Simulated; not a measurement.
# AgPbF2: from a guess to a relaxed structure, part 2 of 3

Where does this trial cell of AgPbF2 go when cell and atoms are let free?

DFT PBE, scalar-relativistic, plane waves, PAW. Earlier steps stand in the parts before.

**3. Rough relaxation on the coarse mesh**

Input file input.yaml:

```yaml
crystal:
  lattice:
    - [3.06153096, 0.0, 0.0]
    - [-1.53076548, 2.65136359, 0.0]
    - [0.0, 0.0, 5.02950526]
  atoms:
    - { symbol: Ag, position: [0.0, 0.0, 0.0] }
    - { symbol: Pb, position: [0.0, 0.0, 0.5] }
    - { symbol: F, position: [0.33333333, 0.66666667, 0.78319898] }
    - { symbol: F, position: [0.66666667, 0.33333333, 0.21680102] }
basis:
  ecutwfc: 420
kpoints:
  mp_grid: { grid: [6, 6, 4] }
hamiltonian:
  xc: pbe
scf:
  occupations: { method: gaussian, width: 0.1 }
  lower_state_search: "off"
output:
  forces: true
  stress: true
  eigenvalues: true
relax:
  adjacent_minimum: "off"
  f_tol: 0.04
  max_steps: 70
  cell: { stress_tol: 0.4 }
```

On the command line:

```console
> dft run input.yaml --threads 1 --pin off --max-ram 2048MiB --backend cpu --events-out ev --progress --plain --runs-dir out
```

Standard output:

```text
Warning: RAYON_NUM_THREADS=1 ignored (pool sized by the plan → 1); use --threads N
Engine: dft, aarch64-unknown-linux-gnu
Pseudopotentials: kind: paw
Pseudopotential: Ag, paw, valence charge 19, recommended cutoff 420 eV (normal), Ag.paw
Pseudopotential: Pb, paw, valence charge 14, recommended cutoff 420 eV (normal), Pb.paw
Pseudopotential: F, paw, valence charge 7, recommended cutoff 420 eV (normal), F.paw
Functional definition: PBE
  parameter kappa = 0.804
  parameter beta = 0.06672455060314922
  exchange = pbe_x(kappa = kappa, mu = beta*pi^2/3)
  correlation = pbe_c(beta = beta)
Crystal: 4 atoms, lattice volume = 40.826 Å³
Basis set: ecut = 420 eV, 785 PW (Γ), exchange–correlation on 48×48×72 points (8 copies of the dense FFT grid, shifted against one another)
Bands: 29, of which v1, the nominal top of the filled ones, is band 24 counted from 1 (23 counted from 0)
Symmetry: 12 space group operations
Space group: P-3m1 (ITA 164), of the structure as read, at distance tolerance 3.4e-5 Å
k-points: 24 of 144
Non-local potential: Ag, projectors of the file, l = 0: 3, l = 1: 2, l = 2: 2, l = 3: 1
Non-local potential: Pb, projectors of the file, l = 0: 2, l = 1: 2, l = 2: 2, l = 3: 2
Non-local potential: F, projectors of the file, l = 0: 2, l = 1: 2, l = 2: 1
PAW form: soft (Blöchl's): semilocal exchange-correlation on the pseudo side does not see the compensation charge
PAW one-centre angular grid: Ag, 590 points (default); XC on 64 Gauss nodes
PAW one-centre angular grid: Pb, 590 points (default); XC on 64 Gauss nodes
PAW one-centre angular grid: F, 110 points (default); XC on 64 Gauss nodes
Initial density: superposition of atomic densities (neutral atoms: chi_scale 0, normalization atom), corrected by the library's trained network
Initial wavefunctions: pseudopotential atomic-orbital guess
Functional: x = pbe(κ = 0.804, μ = 0.2195149727645171), c = pbe(β = 0.06672455060314922)
SCF iter   1: F=—  HF=-21104.064860 eV  |F-HF|=—  |Δ(HF+E_count)|=         —  Δρ=1.32e-2  dr2=6.75e-2  ethr=1.77e-3  ⟨swp⟩=6.7  Hψ=3062  notcnv=0
preconditioner: auto → Kerker (q_TF=auto, 2.793 Å⁻¹)  [metal: Δε(μ)=0.073 eV  Ē_g=18.332 eV  σ=0.100 eV  W_gap=0.37  n_scr=22 (ndim 8)  ℏωp=36.3 eV  f_vac=0.001  D(μ)=1.93/eV (n_scr^D=22)]
SCF iter   2: F=—  HF=-21104.052636 eV  |F-HF|=—  |Δ(HF+E_count)|=   1.22e-2  Δρ=6.93e-3  dr2=2.50e-2  ethr=1.44e-4  ⟨swp⟩=2.0  Hψ=1179  notcnv=0  defer=10
SCF iter   3: F=—  HF=-21104.048247 eV  |F-HF|=—  |Δ(HF+E_count)|=   4.39e-3  Δρ=2.88e-3  dr2=6.78e-3  ethr=5.32e-5  ⟨swp⟩=2.3  Hψ=1063  notcnv=0  defer=10
SCF iter   4: F=—  HF=-21104.046787 eV  |F-HF|=—  |Δ(HF+E_count)|=   1.46e-3  Δρ=8.61e-4  dr2=4.75e-4  ethr=1.44e-5  ⟨swp⟩=2.5  Hψ=1013  notcnv=0  defer=10
SCF iter   5: F=—  HF=-21104.046756 eV  |F-HF|=—  |Δ(HF+E_count)|=   3.10e-5  Δρ=2.81e-4  dr2=5.20e-5  ethr=1.01e-6  ⟨swp⟩=2.4  Hψ=1020  notcnv=0  defer=10
SCF iter   6: F=—  HF=-21104.046753 eV  |F-HF|=—  |Δ(HF+E_count)|=   3.13e-6  Δρ=8.80e-5  dr2=3.52e-6  ethr=1.11e-7  ⟨swp⟩=2.0  Hψ=936  notcnv=0  defer=12
SCF iter   7: F=—  HF=-21104.046753 eV  |F-HF|=—  |Δ(HF+E_count)|=   5.42e-7  Δρ=4.39e-5  dr2=7.43e-7  ethr=7.48e-9  ⟨swp⟩=2.5  Hψ=1252  notcnv=0  defer=13
SCF iter   8: F=-21104.046752 eV  HF=-21104.046752 eV  |F-HF|=1.85e-8  |Δ(HF+E_count)|=   1.49e-7  Δρ=1.06e-5  dr2=4.15e-8  ethr=2.13e-10  ⟨swp⟩=9.7  Hψ=3963  notcnv=0
SCF 1 converged in 8 iterations: F = -21104.046752 eV  dr2 = 4.15e-8
relax step   1: F+E_penalty+E_count = -21104.04675242 eV  Δ(F+E_penalty+E_count) = +0.000e0 eV  max|allowed force component| = 7.633e-1 eV/Å  Δτ_max = 0.0000 Å  P = +147.053 GPa  Ω = 40.826 Å³  (8 SCF iters, dr2 threshold 1.00e-7 eV, accepted)
Crystal: 4 atoms, lattice volume = 46.048 Å³
Basis set: ecut = 420 eV, 893 PW (Γ), exchange–correlation on 48×48×72 points (8 copies of the dense FFT grid, shifted against one another)
Initial density: handed on by an earlier stage of this run
Initial wavefunctions: those handed on with the density
iter 1 solved again at ethr=1.35e-4 eV; its pass at ethr=3.10e-3 eV (dr2=6.36e-2 eV) is discarded
SCF iter   1: F=—  HF=-21107.842764 eV  |F-HF|=—  |Δ(HF+E_count)|=         —  Δρ=1.25e-2  dr2=6.37e-2  ethr=1.35e-4  ⟨swp⟩=1.3  Hψ=3984  notcnv=0
preconditioner: auto → Resta (q_TF=auto, 2.738 Å⁻¹)  ε∞=4.9  [insulator: Δε(μ)=0.099 eV  Ē_g=17.243 eV  σ=0.100 eV  W_gap=0.51  n_scr=22 (ndim 8)  ℏωp=34.2 eV  f_vac=0.002  D(μ)=1.89/eV (n_scr^D=22)  ε∞_Penn≈4.9]
SCF iter   2: F=—  HF=-21107.824311 eV  |F-HF|=—  |Δ(HF+E_count)|=   1.85e-2  Δρ=5.78e-3  dr2=1.13e-2  ethr=1.35e-4  ⟨swp⟩=2.0  Hψ=974  notcnv=0
preconditioner: auto → Kerker (q_TF=auto, 2.738 Å⁻¹)  [metal: Δε(μ)=0.089 eV  Ē_g=17.278 eV  σ=0.100 eV  W_gap=0.47  n_scr=22 (ndim 8)  ℏωp=34.2 eV  f_vac=0.002  D(μ)=1.98/eV (n_scr^D=22)]
SCF iter   3: F=—  HF=-21107.821379 eV  |F-HF|=—  |Δ(HF+E_count)|=   2.93e-3  Δρ=2.37e-3  dr2=2.99e-3  ethr=2.40e-5  ⟨swp⟩=1.5  Hψ=852  notcnv=0
SCF iter   4: F=—  HF=-21107.820639 eV  |F-HF|=—  |Δ(HF+E_count)|=   7.40e-4  Δρ=8.59e-4  dr2=3.80e-4  ethr=6.36e-6  ⟨swp⟩=2.3  Hψ=983  notcnv=0
SCF iter   5: F=—  HF=-21107.820543 eV  |F-HF|=—  |Δ(HF+E_count)|=   9.59e-5  Δρ=3.46e-4  dr2=1.09e-4  ethr=8.09e-7  ⟨swp⟩=2.3  Hψ=1220  notcnv=0
SCF iter   6: F=—  HF=-21107.820522 eV  |F-HF|=—  |Δ(HF+E_count)|=   2.10e-5  Δρ=9.05e-5  dr2=8.94e-6  ethr=2.32e-7  ⟨swp⟩=2.1  Hψ=905  notcnv=0
SCF iter   7: F=—  HF=-21107.820521 eV  |F-HF|=—  |Δ(HF+E_count)|=   1.58e-6  Δρ=2.92e-5  dr2=5.14e-7  ethr=1.90e-8  ⟨swp⟩=2.1  Hψ=970  notcnv=0
SCF iter   8: F=-21107.820521 eV  HF=-21107.820521 eV  |F-HF|=3.76e-9  |Δ(HF+E_count)|=   2.11e-8  Δρ=7.05e-6  dr2=1.97e-8  ethr=8.51e-10  ⟨swp⟩=8.2  Hψ=3012  notcnv=0
SCF 2 converged in 8 iterations: F = -21107.820521 eV  dr2 = 1.97e-8
relax step   2: F+E_penalty+E_count = -21107.82052055 eV  Δ(F+E_penalty+E_count) = -3.774e0 eV  max|allowed force component| = 3.628e-1 eV/Å  Δτ_max = 0.0199 Å  P = +85.300 GPa  Ω = 46.048 Å³  energy of the carried Pulay correction = -1.704e-2 eV  (8 SCF iters, dr2 threshold 4.00e-7 eV, accepted)
Crystal: 4 atoms, lattice volume = 51.673 Å³
Basis set: ecut = 420 eV, 1039 PW (Γ), exchange–correlation on 48×48×72 points (8 copies of the dense FFT grid, shifted against one another)
iter 1 solved again at ethr=1.42e-4 eV; its pass at ethr=3.10e-3 eV (dr2=6.67e-2 eV) is discarded
SCF iter   1: F=—  HF=-21110.107080 eV  |F-HF|=—  |Δ(HF+E_count)|=         —  Δρ=1.06e-2  dr2=6.67e-2  ethr=1.42e-4  ⟨swp⟩=1.6  Hψ=3880  notcnv=0
preconditioner: auto → LDOS  [insulator: Δε(μ)=0.142 eV  Ē_g=16.347 eV  σ=0.100 eV  W_gap=0.68  n_scr=22 (ndim 8)  ℏωp=32.3 eV  f_vac=0.013  D(μ)=1.69/eV (n_scr^D=10)  ε∞_Penn≈4.9  β→1.0]
SCF iter   2: F=—  HF=-21110.090850 eV  |F-HF|=—  |Δ(HF+E_count)|=   1.62e-2  Δρ=8.87e-3  dr2=2.55e-2  ethr=1.42e-4  ⟨swp⟩=2.0  Hψ=1368  notcnv=0
SCF iter   3: F=—  HF=-21110.084337 eV  |F-HF|=—  |Δ(HF+E_count)|=   6.51e-3  Δρ=2.43e-3  dr2=3.59e-3  ethr=5.42e-5  ⟨swp⟩=2.0  Hψ=1472  notcnv=0  defer=20
SCF iter   4: F=—  HF=-21110.083427 eV  |F-HF|=—  |Δ(HF+E_count)|=   9.10e-4  Δρ=6.65e-4  dr2=5.61e-4  ethr=7.64e-6  ⟨swp⟩=2.5  Hψ=1173  notcnv=0  defer=20
SCF iter   5: F=—  HF=-21110.083309 eV  |F-HF|=—  |Δ(HF+E_count)|=   1.18e-4  Δρ=3.62e-4  dr2=7.85e-5  ethr=1.19e-6  ⟨swp⟩=2.5  Hψ=1066  notcnv=0  defer=20
SCF iter   6: F=—  HF=-21110.082991 eV  |F-HF|=—  |Δ(HF+E_count)|=   3.19e-4  Δρ=8.48e-5  dr2=5.13e-6  ethr=1.67e-7  ⟨swp⟩=2.0  Hψ=1020  notcnv=0  defer=20
SCF iter   7: F=-21110.082990 eV  HF=-21110.082990 eV  |F-HF|=6.76e-8  |Δ(HF+E_count)|=   9.88e-7  Δρ=1.50e-5  dr2=8.76e-8  ethr=8.51e-10  ⟨swp⟩=7.9  Hψ=3723  notcnv=0
SCF 3 converged in 7 iterations: F = -21110.082990 eV  dr2 = 8.76e-8
relax step   3: F+E_penalty+E_count = -21110.08298985 eV  Δ(F+E_penalty+E_count) = -2.262e0 eV  max|allowed force component| = 1.189e-1 eV/Å  Δτ_max = 0.0131 Å  P = +44.532 GPa  Ω = 51.673 Å³  energy of the carried Pulay correction = -3.326e-2 eV  (7 SCF iters, dr2 threshold 4.00e-7 eV, accepted)
[... from here on, the SCF cycles and remarks between the steps are left out ...]
relax step   4: F+E_penalty+E_count = -21111.16657797 eV  Δ(F+E_penalty+E_count) = -1.084e0 eV  max|allowed force component| = 7.849e-3 eV/Å  Δτ_max = 0.0070 Å  P = +17.077 GPa  Ω = 57.332 Å³  energy of the carried Pulay correction = -4.773e-2 eV  (7 SCF iters, dr2 threshold 4.00e-7 eV, accepted)
relax step   5: F+E_penalty+E_count = -21111.41057386 eV  Δ(F+E_penalty+E_count) = -2.440e-1 eV  max|allowed force component| = 3.985e-2 eV/Å  Δτ_max = 0.0025 Å  P = +1.288 GPa  Ω = 61.320 Å³  energy of the carried Pulay correction = -5.700e-2 eV  (6 SCF iters, dr2 threshold 4.00e-7 eV, accepted)
relax step   6: F+E_penalty+E_count = -21111.41136902 eV  Δ(F+E_penalty+E_count) = -7.952e-4 eV  max|allowed force component| = 3.665e-2 eV/Å  Δτ_max = 0.0011 Å  P = +0.018 GPa  Ω = 61.685 Å³  energy of the carried Pulay correction = -5.781e-2 eV  (5 SCF iters, dr2 threshold 4.00e-7 eV, accepted)
relax step   7: F+E_penalty+E_count = -21112.20565016 eV  Δ(F+E_penalty+E_count) = -7.943e-1 eV  max|allowed force component| = 1.162e-2 eV/Å  Δτ_max = 0.0000 Å  P = +15.283 GPa  Ω = 61.685 Å³  stress off target by 2.07e1 GPa  SCF on the basis re-selected at this cell (its energy is not comparable with the rows above)  (8 SCF iters)
relax step   8: F+E_penalty+E_count = -21112.53494990 eV  Δ(F+E_penalty+E_count) = -3.293e-1 eV  max|allowed force component| = 4.877e-3 eV/Å  Δτ_max = 0.0091 Å  P = +7.353 GPa  Ω = 66.193 Å³  energy of the carried Pulay correction = -1.630e-2 eV  (6 SCF iters, dr2 threshold 4.00e-7 eV, accepted)
relax step   9: F+E_penalty+E_count = -21112.66646884 eV  Δ(F+E_penalty+E_count) = -1.315e-1 eV  max|allowed force component| = 2.618e-2 eV/Å  Δτ_max = 0.0102 Å  P = +2.294 GPa  Ω = 69.844 Å³  energy of the carried Pulay correction = -3.692e-2 eV  (6 SCF iters, dr2 threshold 4.00e-7 eV, accepted)
relax step  10: F+E_penalty+E_count = -21112.70195755 eV  Δ(F+E_penalty+E_count) = -3.549e-2 eV  max|allowed force component| = 6.505e-2 eV/Å  Δτ_max = 0.0126 Å  P = -0.095 GPa  Ω = 71.294 Å³  energy of the carried Pulay correction = -4.546e-2 eV  (6 SCF iters, dr2 threshold 4.00e-7 eV, accepted)
relax step  11: F+E_penalty+E_count = -21112.70858212 eV  Δ(F+E_penalty+E_count) = -6.625e-3 eV  max|allowed force component| = 6.123e-2 eV/Å  Δτ_max = 0.0093 Å  P = -0.265 GPa  Ω = 70.987 Å³  energy of the carried Pulay correction = -4.385e-2 eV  (6 SCF iters, dr2 threshold 4.00e-7 eV, accepted)
relax step  12: F+E_penalty+E_count = -21112.71151711 eV  Δ(F+E_penalty+E_count) = -2.935e-3 eV  max|allowed force component| = 2.142e-2 eV/Å  Δτ_max = 0.0084 Å  P = +0.077 GPa  Ω = 70.665 Å³  energy of the carried Pulay correction = -4.202e-2 eV  (6 SCF iters, dr2 threshold 2.34e-7 eV, accepted)
relax step  13: F+E_penalty+E_count = -21112.80817053 eV  Δ(F+E_penalty+E_count) = -9.665e-2 eV  max|allowed force component| = 1.976e-2 eV/Å  Δτ_max = 0.0000 Å  P = +1.453 GPa  Ω = 70.665 Å³  stress off target by 3.43e0 GPa  SCF on the basis re-selected at this cell (its energy is not comparable with the rows above)  (7 SCF iters)
relax step  14: F+E_penalty+E_count = -21112.83796035 eV  Δ(F+E_penalty+E_count) = -2.979e-2 eV  max|allowed force component| = 9.837e-3 eV/Å  Δτ_max = 0.0201 Å  P = -0.225 GPa  Ω = 72.032 Å³  energy of the carried Pulay correction = -3.560e-3 eV  (6 SCF iters, dr2 threshold 4.00e-7 eV, accepted)
relax step  15: F+E_penalty+E_count = -21112.84503621 eV  Δ(F+E_penalty+E_count) = -7.076e-3 eV  max|allowed force component| = 2.085e-2 eV/Å  Δτ_max = 0.0098 Å  P = -0.202 GPa  Ω = 71.453 Å³  energy of the carried Pulay correction = -2.069e-3 eV  (6 SCF iters, dr2 threshold 4.00e-7 eV, accepted)
Basis set: ecut = 420 eV, 1429 PW (Γ), exchange–correlation on 48×48×100 points (8 copies of the dense FFT grid, shifted against one another)
iter 1 solved again at ethr=8.90e-8 eV; its pass at ethr=3.10e-3 eV (dr2=4.18e-5 eV) is discarded
SCF iter   1: F=—  HF=-21112.852688 eV  |F-HF|=—  |Δ(HF+E_count)|=         —  Δρ=5.35e-4  dr2=2.61e-5  ethr=8.90e-8  ⟨swp⟩=3.2  Hψ=4733  notcnv=0
preconditioner: auto → LDOS  [insulator: Δε(μ)=0.311 eV  Ē_g=14.240 eV  σ=0.100 eV  W_gap=0.62  n_scr=22 (ndim 8)  ℏωp=27.4 eV  f_vac=0.038  D(μ)=0.85/eV (n_scr^D=2)  ε∞_Penn≈4.7  β→1.0]
SCF iter   2: F=—  HF=-21112.853033 eV  |F-HF|=—  |Δ(HF+E_count)|=   3.45e-4  Δρ=1.95e-4  dr2=1.53e-5  ethr=5.55e-8  ⟨swp⟩=2.0  Hψ=1164  notcnv=0
SCF iter   3: F=—  HF=-21112.853018 eV  |F-HF|=—  |Δ(HF+E_count)|=   1.47e-5  Δρ=7.85e-5  dr2=2.72e-6  ethr=3.26e-8  ⟨swp⟩=2.0  Hψ=1162  notcnv=0
SCF iter   4: F=—  HF=-21112.853026 eV  |F-HF|=—  |Δ(HF+E_count)|=   8.30e-6  Δρ=1.92e-5  dr2=1.50e-7  ethr=5.79e-9  ⟨swp⟩=2.0  Hψ=917  notcnv=0
SCF iter   5: F=—  HF=-21112.853026 eV  |F-HF|=—  |Δ(HF+E_count)|=   5.80e-9  Δρ=4.93e-6  dr2=1.43e-8  ethr=3.18e-10  ⟨swp⟩=2.0  Hψ=1104  notcnv=0
SCF iter   6: F=-21112.853026 eV  HF=-21112.853026 eV  |F-HF|=5.46e-11  |Δ(HF+E_count)|=   1.92e-9  Δρ=6.40e-7  dr2=3.28e-10  ethr=5.45e-12  ⟨swp⟩=5.4  Hψ=2632  notcnv=0
SCF 16 converged in 6 iterations: F = -21112.853026 eV  dr2 = 3.28e-10
relax step  16: F+E_penalty+E_count = -21112.85302642 eV  Δ(F+E_penalty+E_count) = -7.990e-3 eV  max|allowed force component| = 2.091e-2 eV/Å  Δτ_max = 0.0000 Å  P = -0.068 GPa  Ω = 71.453 Å³  stress off target by 2.73e-1 GPa  SCF on the basis re-selected at this cell (its energy is not comparable with the rows above)  (6 SCF iters)
basis re-selected at this cell: Δ(F+E_penalty+E_count) = -7.990e-3 eV, ΔP = +0.134 GPa vs the last step (what re-selecting the basis moved, of the pressure what is left beyond the Pulay correction that the steps carried, after the strain that the cell walked since its last selection, with what the two solves' SCF thresholds leave and, on support functions, any second-order correction that the steps lacked; it is no measure of the basis error at this ecutwfc). The dense FFT grid was sized anew with the basis: this SCF ran on 24×24×50 points, the steps before it on 24×24×48, so part of this shift can come from that change (see relax.cell in the input reference). This SCF's stress stands 2.73e-1 GPa from its target on what of the cell is left free (relax.cell.stress_tol is 4.00e-1 GPa) and its largest allowed force component is 2.09e-2 eV/Å (relax.f_tol is 4.00e-2 eV/Å): within both
SCF converged after 6 iterations
Free energy (F): -21112.853026 eV
Harris-Foulkes:  -21112.853026 eV  (|F-HF|=5.46e-11)
Internal energy: -21112.848798 eV  (E = F + TS)
E sigma→0 (E₀):  -21112.850912 eV
Entropy (-TS):   -0.004228 eV (-1.057 meV/atom)
Fermi energy:    9.352071 eV
--- Per-component energies (eV) ---
  E_band       = -430.253107
  E_kinetic    = 1226.289740
  E_local      = -5136.468305  (includes V_loc(G=0)·N_el)
  E_nonlocal   = 581.163385
  E_hartree    = 2173.758658
  E_xc         = -562.709756
  E_vxc        = -568.181857  (∫ρ·V_xc dr)
  E_paw        = -14710.116985  (= ΣΔE_a)
  E_vpaw       = -880.578517  (= ΣTr[D̂ρ^β])
  E_aug_tail   = 0.004423  (compensation charges beyond the density's cutoff)
  E_ewald      = -4684.769959
  E_smearing   = -0.004228  (= −TS)
  E_closure    = -0.000000  (closes the sum)
  Σ components = -21112.853026   (vs F -21112.853026, Δ=0.00e0)
--- Forces (eV/Å), atoms counted from 1 ---
  atom   1  Ag     0.00000000    -0.00000000     0.00000000
  atom   2  Pb    -0.00000000    -0.00000000     0.00000000
  atom   3  F      0.00000000    -0.00000000     0.02090552
  atom   4  F     -0.00000000     0.00000000    -0.02090552
  max |Σ_I F_I| component: 6.94e-18 eV/Å
--- Stress (GPa, compression-positive) ---
       -0.238294       0.000000       0.000000
        0.000000      -0.238294      -0.000000
        0.000000      -0.000000       0.273496
  P = ⅓ Tr σ = -0.0677 GPa (-0.677 kbar)
--- Band table (eV; the first three rows and the last of 24) ---
  k-point 0: bands = ["-80.9930", "-44.5350", "-44.5350", "-44.5212", "-13.7079", "-13.6320", "-8.1356", "-8.0436", "-8.0436", "-7.8610", "-7.8610", "-1.1218", "4.1959", "4.3201", "4.7388", "4.7388", "5.2589", "5.2589", "6.3208", "6.4932", "6.4932", "7.2661", "7.2661", "9.9404", "10.1020", "17.0827", "17.0827", "17.3994", "19.6790"]
  k-point 1: bands = ["-80.9930", "-44.5350", "-44.5350", "-44.5212", "-13.6973", "-13.6428", "-8.1354", "-8.0435", "-8.0435", "-7.8609", "-7.8609", "-1.1093", "3.6574", "4.7220", "4.7220", "5.0333", "5.2826", "5.2826", "6.3090", "6.4910", "6.4910", "7.2614", "7.2614", "8.7241", "11.5907", "16.0043", "17.0968", "17.0968", "20.5573"]
  k-point 2: bands = ["-80.9930", "-44.5350", "-44.5350", "-44.5212", "-13.6770", "-13.6632", "-8.1353", "-8.0435", "-8.0435", "-7.8609", "-7.8609", "-1.0966", "3.4346", "4.7063", "4.7063", "5.3050", "5.3050", "5.4920", "6.2877", "6.4887", "6.4887", "7.2567", "7.2567", "8.1179", "12.7749", "14.6606", "17.1110", "17.1110", "20.6602"]
  k-point 23: bands = ["-80.9920", "-44.5474", "-44.5474", "-44.5190", "-13.5439", "-13.5439", "-7.9649", "-7.9649", "-7.9059", "-7.8953", "-7.8953", "1.9809", "3.9093", "3.9793", "3.9793", "4.2196", "4.2196", "5.6042", "6.6372", "6.6372", "6.8548", "7.3582", "7.3582", "9.3741", "9.3741", "13.1934", "14.6767", "15.8262", "15.8262"]
--- Relaxed structure (13 steps of the walk, 13 accepted, 3 SCFs on fresh bases) ---
  F+E_penalty+E_count = -21112.85302642 eV   max|allowed force component| = 2.091e-2 eV/Å   (the final SCF, on the basis selected at the relaxed cell)
  cell:  # Å, volume = 71.4529 Å³
    - [3.3819531324542402, -1.5068987651263674e-32, 6.105981315875687e-17]
    - [-1.6909765662271201, 2.9288573271137306, -3.052990657937844e-17]
    - [1.0030950371811132e-16, -1.9639083018846347e-32, 7.2136364575031005]
  atoms:
    - { symbol: Ag, position: [-8.914431236287205e-34, 9.647396981111577e-36, 3.01795696199293e-19] }
    - { symbol: Pb, position: [0.0, 2.4023910129435194e-35, 0.49999999999999994] }
    - { symbol: F, position: [0.3333333333333333, 0.6666666666666666, 0.7746369453928403] }
    - { symbol: F, position: [0.6666666666666665, 0.3333333333333333, 0.22536305460715955] }
```

Wall time 43 s (1 thread of Arm Neoverse V1, shared host); peak memory 0.37 GiB.

Step by step:

```
step  energy from step 1 (eV/cell)  largest force component (eV/Å)  pressure (GPa)  volume (Å³)
   1                        0.0000                          0.7633          147.05        40.83
   2                       -3.7738                          0.3628           85.30        46.05
   3                       -6.0362                          0.1189           44.53        51.67
   4                       -7.1198                          0.0078           17.08        57.33
   5                       -7.3638                          0.0398            1.29        61.32
   6                       -7.3646                          0.0367            0.02        61.69
   7                       -8.1589                          0.0116           15.28        61.69
   8                       -8.4882                          0.0049            7.35        66.19
   9                       -8.6197                          0.0262            2.29        69.84
  10                       -8.6552                          0.0650           -0.10        71.29
  11                       -8.6618                          0.0612           -0.26        70.99
  12                       -8.6648                          0.0214            0.08        70.66
  13                       -8.7614                          0.0198            1.45        70.66
  14                       -8.7912                          0.0098           -0.22        72.03
  15                       -8.7983                          0.0209           -0.20        71.45
  16                       -8.8063                          0.0209           -0.07        71.45
```

Step 1 is the start. Steps 7, 13, 16 each repeat the geometry before them on a plane-wave basis chosen anew, so the energy can jump there without any move.

|  | before | after | change |
| --- | --- | --- | --- |
| a (Å) | 3.062 | 3.382 | +10.5 % |
| b (Å) | 3.062 | 3.382 | +10.5 % |
| c (Å) | 5.030 | 7.214 | +43.4 % |
| volume (Å³/atom) | 10.21 | 17.86 | +75.0 % |
| shortest distance (Å) | 2.077 | 2.541 | +22.3 % |
| space group (0.01 Å) | P-3m1 | P-3m1 | same |


Forces and stress were held to the start's 12 operations: a distortion of lower symmetry was not tested.

(Continued in part 3 of 3.)
